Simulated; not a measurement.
# Sn2SeS: properties of a relaxed candidate, part 3 of 3

Aim: for this structure of Sn2SeS, see whether it has a gap, which orbitals make up the states near it and how charge is shared, tighten the relaxation, test it by its phonons and get its elastic tensor.

DFT PBE, scalar-relativistic, plane waves, PAW. Earlier steps stand in the parts before.

**6. Elastic constants, atoms relaxed**

Contents of input.yaml:

```yaml
crystal:
  lattice:
    - [4.2165494387, 0.0, 0.0]
    - [0.0, 2.1086237519, 5.9430168901]
    - [0.0, -2.1086237519, 5.9430168901]
  atoms:
    - { symbol: Sn, position: [0.0, 0.3738412558, 0.3738412558] }
    - { symbol: Sn, position: [0.5, 0.6318510498, 0.6318510498] }
    - { symbol: Se, position: [0.0, 0.1438638098, 0.1438638098] }
    - { symbol: S, position: [0.5, 0.8504428845, 0.8504428845] }
basis:
  ecutwfc: 420
kpoints:
  mp_grid: { grid: [8, 10, 10] }
hamiltonian:
  xc: pbe
scf:
  occupations: { method: fixed }
output:
  forces: true
  stress: true
  eigenvalues: true
  polarization: {}
elastic:
  mode: relaxed_ion
  stencil: two_point
```

On the command line:

```console
$ dft run input.yaml --threads 1 --pin off --max-ram 3072MiB --backend cpu --events-out ev --progress --plain --runs-dir out
```

Standard output:

```text
Warning: RAYON_NUM_THREADS=1 ignored (pool sized by the plan → 1); use --threads N
Engine: dft, x86_64-unknown-linux-gnu
Pseudopotentials: kind: paw
Pseudopotential: Sn, paw, valence charge 14, recommended cutoff 420 eV (normal), Sn.paw
Pseudopotential: Se, paw, valence charge 16, recommended cutoff 420 eV (normal), Se.paw
Pseudopotential: S, paw, valence charge 6, recommended cutoff 420 eV (normal), S.paw
Functional definition: PBE
  parameter kappa = 0.804
  parameter beta = 0.06672455060314922
  exchange = pbe_x(kappa = kappa, mu = beta*pi^2/3)
  correlation = pbe_c(beta = beta)
Crystal: 4 atoms, lattice volume = 105.680 Å³
Basis set: ecut = 420 eV, 2059 PW (Γ), exchange–correlation on 60×90×90 points (8 copies of the dense FFT grid, shifted against one another)
Bands: 30, of which v1, the nominal top of the filled ones, is band 25 counted from 1 (24 counted from 0)
Symmetry: 4 space group operations
Space group: Amm2 (ITA 38), of the structure as read, at distance tolerance 4.7e-5 Å
k-points: 155 of 800 (time reversal used)
Non-local potential: Sn, projectors of the file, l = 0: 2, l = 1: 2, l = 2: 2, l = 3: 2
Non-local potential: Se, projectors of the file, l = 0: 2, l = 1: 2, l = 2: 3, l = 3: 1
Non-local potential: S, projectors of the file, l = 0: 2, l = 1: 2, l = 2: 2
PAW form: soft (Blöchl's): semilocal exchange-correlation on the pseudo side does not see the compensation charge
PAW one-centre angular grid: Sn, 590 points (default); XC on 64 Gauss nodes
PAW one-centre angular grid: Se, 590 points (default); XC on 64 Gauss nodes
PAW one-centre angular grid: S, 110 points (default); XC on 64 Gauss nodes
Initial density: superposition of atomic densities (neutral atoms: chi_scale 0, normalization atom), corrected by the library's trained network
Initial wavefunctions: pseudopotential atomic-orbital guess
Functional: x = pbe(κ = 0.804, μ = 0.2195149727645171), c = pbe(β = 0.06672455060314922)
SCF iter   1: F=—  HF=-18421.253310 eV  |F-HF|=—  |Δ(HF+E_count)|=         —  Δρ=1.18e-3  dr2=1.22e-3  ethr=1.77e-3  ⟨swp⟩=5.0  Hψ=16821  notcnv=0  defer=425
preconditioner: auto → Resta (q_TF=auto, 2.408 Å⁻¹)  ε∞=2.9  [insulator: Δε(μ)=0.442 eV  Ē_g=16.374 eV  n_scr=26 (ndim 8)  ℏωp=22.8 eV  f_vac=0.000  ε∞_Penn≈2.9]
SCF iter   2: F=—  HF=-18421.252226 eV  |F-HF|=—  |Δ(HF+E_count)|=   1.08e-3  Δρ=6.62e-4  dr2=3.76e-4  ethr=2.43e-6  ⟨swp⟩=2.1  Hψ=10084  notcnv=0  defer=465
SCF iter   3: F=—  HF=-18421.252404 eV  |F-HF|=—  |Δ(HF+E_count)|=   1.78e-4  Δρ=2.49e-4  dr2=4.94e-5  ethr=7.51e-7  ⟨swp⟩=2.0  Hψ=8680  notcnv=0  defer=465
SCF iter   4: F=—  HF=-18421.252475 eV  |F-HF|=—  |Δ(HF+E_count)|=   7.13e-5  Δρ=8.47e-5  dr2=6.32e-6  ethr=9.89e-8  ⟨swp⟩=2.0  Hψ=6045  notcnv=0  defer=323
SCF iter   5: F=—  HF=-18421.252478 eV  |F-HF|=—  |Δ(HF+E_count)|=   2.78e-6  Δρ=2.55e-5  dr2=1.21e-6  ethr=1.26e-8  ⟨swp⟩=2.0  Hψ=7595  notcnv=0  defer=163
SCF iter   6: F=—  HF=-18421.252477 eV  |F-HF|=—  |Δ(HF+E_count)|=   1.22e-6  Δρ=7.92e-6  dr2=7.86e-8  ethr=2.43e-9  ⟨swp⟩=2.0  Hψ=8370  notcnv=0  defer=155
SCF iter   7: F=—  HF=-18421.252477 eV  |F-HF|=—  |Δ(HF+E_count)|=   3.86e-8  Δρ=3.13e-6  dr2=1.21e-8  ethr=1.57e-10  ⟨swp⟩=2.0  Hψ=8059  notcnv=0  defer=155
SCF iter   8: F=—  HF=-18421.252477 eV  |F-HF|=—  |Δ(HF+E_count)|=   1.49e-9  Δρ=1.10e-6  dr2=9.76e-10  ethr=2.41e-11  ⟨swp⟩=2.0  Hψ=8355  notcnv=0  defer=155
SCF iter   9: F=—  HF=-18421.252477 eV  |F-HF|=—  |Δ(HF+E_count)|=  1.82e-11  Δρ=1.53e-7  dr2=3.56e-11  ethr=1.95e-12  ⟨swp⟩=2.0  Hψ=8370  notcnv=0  defer=155
SCF iter  10: F=—  HF=-18421.252477 eV  |F-HF|=—  |Δ(HF+E_count)|=  1.82e-11  Δρ=5.03e-8  dr2=3.04e-12  ethr=7.13e-14 (applied; sched 1.00e-12)  ⟨swp⟩=2.0  Hψ=8370  notcnv=0  defer=155
SCF iter  11: F=—  HF=-18421.252477 eV  |F-HF|=—  |Δ(HF+E_count)|=    0.00e0  Δρ=1.50e-8  dr2=2.74e-13  ethr=6.07e-15 (applied; sched 1.00e-12)  ⟨swp⟩=2.0  Hψ=7595  notcnv=0  defer=155
SCF iter  12: F=-18421.252477 eV  HF=-18421.252477 eV  |F-HF|=3.64e-12  |Δ(HF+E_count)|=    0.00e0  Δρ=4.28e-9  dr2=1.74e-14  ethr=1.00e-12  ⟨swp⟩=10.9  Hψ=25774  notcnv=0
SCF 1 converged in 12 iterations: F = -18421.252477 eV  dr2 = 1.74e-14
relax step   1: F+E_penalty+E_count = -18421.25247676 eV  Δ(F+E_penalty+E_count) = +0.000e0 eV  max|allowed force component| = 5.781e-4 eV/Å  Δτ_max = 0.0000 Å  (12 SCF iters, accepted)
Initial density: handed on by an earlier stage of this run
Initial wavefunctions: pseudopotential atomic-orbital guess (no wavefunctions were taken with the density)
iter 1 solved again at ethr=2.31e-6 eV; its pass at ethr=3.10e-3 eV (dr2=1.16e-3 eV) is discarded
SCF iter   1: F=—  HF=-18421.252833 eV  |F-HF|=—  |Δ(HF+E_count)|=         —  Δρ=1.03e-3  dr2=9.65e-4  ethr=2.31e-6  ⟨swp⟩=2.1  Hψ=26800  notcnv=0  defer=465
preconditioner: auto → Resta (q_TF=auto, 2.408 Å⁻¹)  ε∞=2.9  [insulator: Δε(μ)=0.439 eV  Ē_g=16.383 eV  n_scr=26 (ndim 8)  ℏωp=22.8 eV  f_vac=0.000  ε∞_Penn≈2.9]
SCF iter   2: F=—  HF=-18421.252473 eV  |F-HF|=—  |Δ(HF+E_count)|=   3.60e-4  Δρ=3.47e-4  dr2=7.07e-5  ethr=1.93e-6  ⟨swp⟩=2.0  Hψ=7903  notcnv=0  defer=464
SCF iter   3: F=—  HF=-18421.252475 eV  |F-HF|=—  |Δ(HF+E_count)|=   1.68e-6  Δρ=6.49e-5  dr2=1.35e-6  ethr=1.41e-7  ⟨swp⟩=2.0  Hψ=8287  notcnv=0  defer=408
SCF iter   4: F=—  HF=-18421.252476 eV  |F-HF|=—  |Δ(HF+E_count)|=   1.68e-6  Δρ=1.36e-5  dr2=1.25e-7  ethr=2.70e-9  ⟨swp⟩=2.0  Hψ=8370  notcnv=0  defer=155
SCF iter   5: F=—  HF=-18421.252477 eV  |F-HF|=—  |Δ(HF+E_count)|=   4.99e-7  Δρ=5.85e-6  dr2=4.65e-8  ethr=2.50e-10  ⟨swp⟩=2.0  Hψ=8370  notcnv=0  defer=155
SCF iter   6: F=—  HF=-18421.252477 eV  |F-HF|=—  |Δ(HF+E_count)|=   9.57e-9  Δρ=1.08e-6  dr2=1.23e-9  ethr=9.30e-11  ⟨swp⟩=2.0  Hψ=8370  notcnv=0  defer=155
SCF iter   7: F=—  HF=-18421.252477 eV  |F-HF|=—  |Δ(HF+E_count)|=  3.64e-11  Δρ=3.55e-7  dr2=2.38e-10  ethr=2.47e-12  ⟨swp⟩=2.0  Hψ=8370  notcnv=0  defer=155
SCF iter   8: F=—  HF=-18421.252477 eV  |F-HF|=—  |Δ(HF+E_count)|=  7.28e-12  Δρ=1.32e-7  dr2=3.53e-11  ethr=4.75e-13 (applied; sched 1.00e-12)  ⟨swp⟩=2.0  Hψ=8370  notcnv=0  defer=155
SCF iter   9: F=—  HF=-18421.252477 eV  |F-HF|=—  |Δ(HF+E_count)|=  7.28e-12  Δρ=3.57e-8  dr2=1.32e-12  ethr=7.06e-14 (applied; sched 1.00e-12)  ⟨swp⟩=2.0  Hψ=8370  notcnv=0  defer=155
SCF iter  10: F=—  HF=-18421.252477 eV  |F-HF|=—  |Δ(HF+E_count)|=  7.28e-12  Δρ=1.18e-8  dr2=1.88e-13  ethr=2.63e-15 (applied; sched 1.00e-12)  ⟨swp⟩=2.0  Hψ=7595  notcnv=0  defer=155
SCF iter  11: F=-18421.252477 eV  HF=-18421.252477 eV  |F-HF|=3.64e-12  |Δ(HF+E_count)|=  7.28e-12  Δρ=2.99e-9  dr2=2.20e-14  ethr=1.00e-12  ⟨swp⟩=5.0  Hψ=16321  notcnv=0
SCF 2 converged in 11 iterations: F = -18421.252477 eV  dr2 = 2.20e-14
relax step   2: F+E_penalty+E_count = -18421.25247679 eV  Δ(F+E_penalty+E_count) = -2.974e-8 eV  max|allowed force component| = 3.628e-4 eV/Å  Δτ_max = 0.0003 Å  (11 SCF iters, accepted)
Initial wavefunctions: those handed on with the density
iter 1 solved again at ethr=7.53e-11 eV; its pass at ethr=3.10e-3 eV (dr2=3.77e-8 eV) is discarded
SCF iter   1: F=—  HF=-18421.252445 eV  |F-HF|=—  |Δ(HF+E_count)|=         —  Δρ=5.68e-6  dr2=3.90e-8  ethr=7.53e-11  ⟨swp⟩=2.0  Hψ=16810  notcnv=0  defer=157
preconditioner: auto → Resta (q_TF=auto, 2.408 Å⁻¹)  ε∞=2.9  [insulator: Δε(μ)=0.436 eV  Ē_g=16.382 eV  n_scr=26 (ndim 8)  ℏωp=22.8 eV  f_vac=0.000  ε∞_Penn≈2.9]
SCF iter   2: F=—  HF=-18421.252477 eV  |F-HF|=—  |Δ(HF+E_count)|=   3.14e-5  Δρ=2.63e-6  dr2=4.80e-9  ethr=7.53e-11  ⟨swp⟩=3.0  Hψ=7922  notcnv=0  defer=157
SCF iter   3: F=—  HF=-18421.252477 eV  |F-HF|=—  |Δ(HF+E_count)|=  6.44e-10  Δρ=8.93e-7  dr2=6.51e-10  ethr=9.60e-12  ⟨swp⟩=2.4  Hψ=6464  notcnv=0  defer=157
SCF iter   4: F=—  HF=-18421.252477 eV  |F-HF|=—  |Δ(HF+E_count)|=  2.55e-11  Δρ=1.87e-7  dr2=5.74e-11  ethr=1.30e-12  ⟨swp⟩=2.0  Hψ=5530  notcnv=0  defer=157
SCF iter   5: F=—  HF=-18421.252477 eV  |F-HF|=—  |Δ(HF+E_count)|=  7.28e-12  Δρ=5.89e-8  dr2=4.27e-12  ethr=1.15e-13 (applied; sched 1.00e-12)  ⟨swp⟩=2.0  Hψ=8368  notcnv=0  defer=157
SCF iter   6: F=—  HF=-18421.252477 eV  |F-HF|=—  |Δ(HF+E_count)|=    0.00e0  Δρ=1.90e-8  dr2=4.70e-13  ethr=8.54e-15 (applied; sched 1.00e-12)  ⟨swp⟩=2.0  Hψ=8370  notcnv=0  defer=157
SCF iter   7: F=-18421.252477 eV  HF=-18421.252477 eV  |F-HF|=7.28e-12  |Δ(HF+E_count)|=  7.28e-12  Δρ=7.60e-9  dr2=6.51e-14  ethr=1.00e-12  ⟨swp⟩=5.0  Hψ=18119  notcnv=0
SCF 3 converged in 7 iterations: F = -18421.252477 eV  dr2 = 6.51e-14
relax step   3: F+E_penalty+E_count = -18421.25247682 eV  Δ(F+E_penalty+E_count) = -3.203e-8 eV  max|allowed force component| = 1.524e-5 eV/Å  Δτ_max = 0.0001 Å  (7 SCF iters, accepted)
[... from here on, the SCF cycles and remarks between the steps are left out ...]
relax step   1: F+E_penalty+E_count = -18421.25236915 eV  Δ(F+E_penalty+E_count) = +0.000e0 eV  max|allowed force component| = 6.316e-3 eV/Å  Δτ_max = 0.0000 Å  (12 SCF iters, accepted)
relax step   2: F+E_penalty+E_count = -18421.25237430 eV  Δ(F+E_penalty+E_count) = -5.142e-6 eV  max|allowed force component| = 4.814e-3 eV/Å  Δτ_max = 0.0032 Å  (10 SCF iters, accepted)
relax step   3: F+E_penalty+E_count = -18421.25237951 eV  Δ(F+E_penalty+E_count) = -5.213e-6 eV  max|allowed force component| = 2.451e-4 eV/Å  Δτ_max = 0.0014 Å  (9 SCF iters, accepted)
relax step   4: F+E_penalty+E_count = -18421.25237952 eV  Δ(F+E_penalty+E_count) = -7.713e-9 eV  max|allowed force component| = 5.407e-5 eV/Å  Δτ_max = 0.0000 Å  (6 SCF iters, accepted)
relax step   5: F+E_penalty+E_count = -18421.25237952 eV  Δ(F+E_penalty+E_count) = -4.948e-10 eV  max|allowed force component| = 5.890e-6 eV/Å  Δτ_max = 0.0000 Å  (6 SCF iters, accepted)
relax step   1: F+E_penalty+E_count = -18421.25237245 eV  Δ(F+E_penalty+E_count) = +0.000e0 eV  max|allowed force component| = 6.312e-3 eV/Å  Δτ_max = 0.0000 Å  (12 SCF iters, accepted)
relax step   2: F+E_penalty+E_count = -18421.25237748 eV  Δ(F+E_penalty+E_count) = -5.033e-6 eV  max|allowed force component| = 4.755e-3 eV/Å  Δτ_max = 0.0031 Å  (10 SCF iters, accepted)
relax step   3: F+E_penalty+E_count = -18421.25238273 eV  Δ(F+E_penalty+E_count) = -5.251e-6 eV  max|allowed force component| = 2.451e-4 eV/Å  Δτ_max = 0.0014 Å  (9 SCF iters, accepted)
SCF iter   1: F=—  HF=-18421.252351 eV  |F-HF|=—  |Δ(HF+E_count)|=         —  Δρ=1.23e-6  dr2=2.59e-9  ethr=2.72e-11  ⟨swp⟩=5.0  Hψ=20784  notcnv=0  defer=156
SCF iter   2: F=—  HF=-18421.252383 eV  |F-HF|=—  |Δ(HF+E_count)|=   3.14e-5  Δρ=4.97e-7  dr2=4.33e-10  ethr=5.18e-12  ⟨swp⟩=2.0  Hψ=7909  notcnv=0  defer=156
SCF iter   3: F=—  HF=-18421.252383 eV  |F-HF|=—  |Δ(HF+E_count)|=  9.82e-11  Δρ=1.69e-7  dr2=3.13e-11  ethr=8.66e-13 (applied; sched 1.00e-12)  ⟨swp⟩=2.0  Hψ=5625  notcnv=0  defer=156
SCF iter   4: F=—  HF=-18421.252383 eV  |F-HF|=—  |Δ(HF+E_count)|=  3.64e-12  Δρ=5.58e-8  dr2=4.04e-12  ethr=6.26e-14 (applied; sched 1.00e-12)  ⟨swp⟩=2.0  Hψ=5888  notcnv=0  defer=156
SCF iter   5: F=—  HF=-18421.252383 eV  |F-HF|=—  |Δ(HF+E_count)|=  3.64e-12  Δρ=2.22e-8  dr2=5.23e-13  ethr=8.08e-15 (applied; sched 1.00e-12)  ⟨swp⟩=2.0  Hψ=5621  notcnv=0  defer=156
SCF iter   6: F=-18421.252383 eV  HF=-18421.252383 eV  |F-HF|=0.00e0  |Δ(HF+E_count)|=  3.64e-12  Δρ=5.22e-9  dr2=3.07e-14  ethr=1.00e-12  ⟨swp⟩=5.0  Hψ=18051  notcnv=0
SCF 14 converged in 6 iterations: F = -18421.252383 eV  dr2 = 3.07e-14
relax step   4: F+E_penalty+E_count = -18421.25238274 eV  Δ(F+E_penalty+E_count) = -7.094e-9 eV  max|allowed force component| = 4.934e-5 eV/Å  Δτ_max = 0.0000 Å  (6 SCF iters, accepted)
iter 1 solved again at ethr=1.00e-12 eV; its pass at ethr=3.10e-3 eV (dr2=1.94e-10 eV) is discarded
SCF iter   1: F=—  HF=-18421.252351 eV  |F-HF|=—  |Δ(HF+E_count)|=         —  Δρ=6.44e-7  dr2=2.14e-10  ethr=1.00e-12  ⟨swp⟩=2.2  Hψ=17978  notcnv=0  defer=155
SCF iter   2: F=—  HF=-18421.252383 eV  |F-HF|=—  |Δ(HF+E_count)|=   3.14e-5  Δρ=3.23e-7  dr2=7.17e-11  ethr=4.28e-13 (applied; sched 1.00e-12)  ⟨swp⟩=3.0  Hψ=9543  notcnv=0  defer=155
SCF iter   3: F=—  HF=-18421.252383 eV  |F-HF|=—  |Δ(HF+E_count)|=  1.46e-11  Δρ=2.13e-7  dr2=2.51e-11  ethr=1.43e-13 (applied; sched 1.00e-12)  ⟨swp⟩=1.4  Hψ=4579  notcnv=0  defer=155
SCF iter   4: F=—  HF=-18421.252383 eV  |F-HF|=—  |Δ(HF+E_count)|=  7.28e-12  Δρ=1.48e-7  dr2=1.15e-11  ethr=5.02e-14 (applied; sched 1.00e-12)  ⟨swp⟩=1.0  Hψ=4495  notcnv=0  defer=155
Step cancelled. What follows is not a result of the run: it is the report of the last solve that finished, which converged after 6 SCF iterations.
Free energy (F): -18421.252383 eV
Harris-Foulkes:  -18421.252383 eV  (|F-HF|=0.00e0)
Internal energy: -18421.252383 eV  (E = F + TS)
E sigma→0 (E₀):  -18421.252383 eV
Fermi energy:    8.161547 eV
--- Per-component energies (eV) ---
  E_band       = -597.878054
  E_kinetic    = 593.937886
  E_local      = -4718.194604  (includes V_loc(G=0)·N_el)
  E_nonlocal   = -632.898216
  E_hartree    = 2511.725110
  E_xc         = -967.183547
  E_vxc        = -377.844252  (∫ρ·V_xc dr)
  E_paw        = -10777.958497  (= ΣΔE_a)
  E_vpaw       = -486.328468  (= ΣTr[D̂ρ^β])
  E_aug_tail   = -0.000615  (compensation charges beyond the density's cutoff)
  E_ewald      = -4430.679899
  E_smearing   = -0.000000  (= −TS)
  E_closure    = -0.000000  (closes the sum)
  Σ components = -18421.252383   (vs F -18421.252383, Δ=0.00e0)
--- Forces (eV/Å), atoms counted from 1 ---
  atom   1  Sn     0.00000000     0.00000000     0.00003308
  atom   2  Sn     0.00000000     0.00000000     0.00004930
  atom   3  Se     0.00000000     0.00000000    -0.00003809
  atom   4  S      0.00000000     0.00000000    -0.00004446
  max |Σ_I F_I| component: 1.76e-7 eV/Å
End of that report.
Error: SIGTERM received: cancelled by the caller after 4 completed SCF iterations
```

Run time: 6.5 min. Hardware: 1 thread of Intel Xeon 6975P-C (Granite Rapids), shared host.

The run hit its time limit, so its numbers aren't used.

**7. Outcome**

The summary covers parts 1 to 3.

```
     quantity                                   value
          gap           0.42 eV, indirect on the path
Bader charges  Sn +0.89 to +0.94, Se -0.85, S -0.99 e
```

What this shows: It has a gap of 0.42 eV, with the valence top between T and Y and the conduction bottom at Y on the path. Of the projected weight, the top eV of the valence band is Se 4p (38 %) and S 3p (24 %), and the lowest eV of the conduction band Sn 5p (72 %). Bader charges of up to 1.0 e point to polar bonding.

Spin-orbit coupling is left out, though the cell holds Sn; it can move the gap.
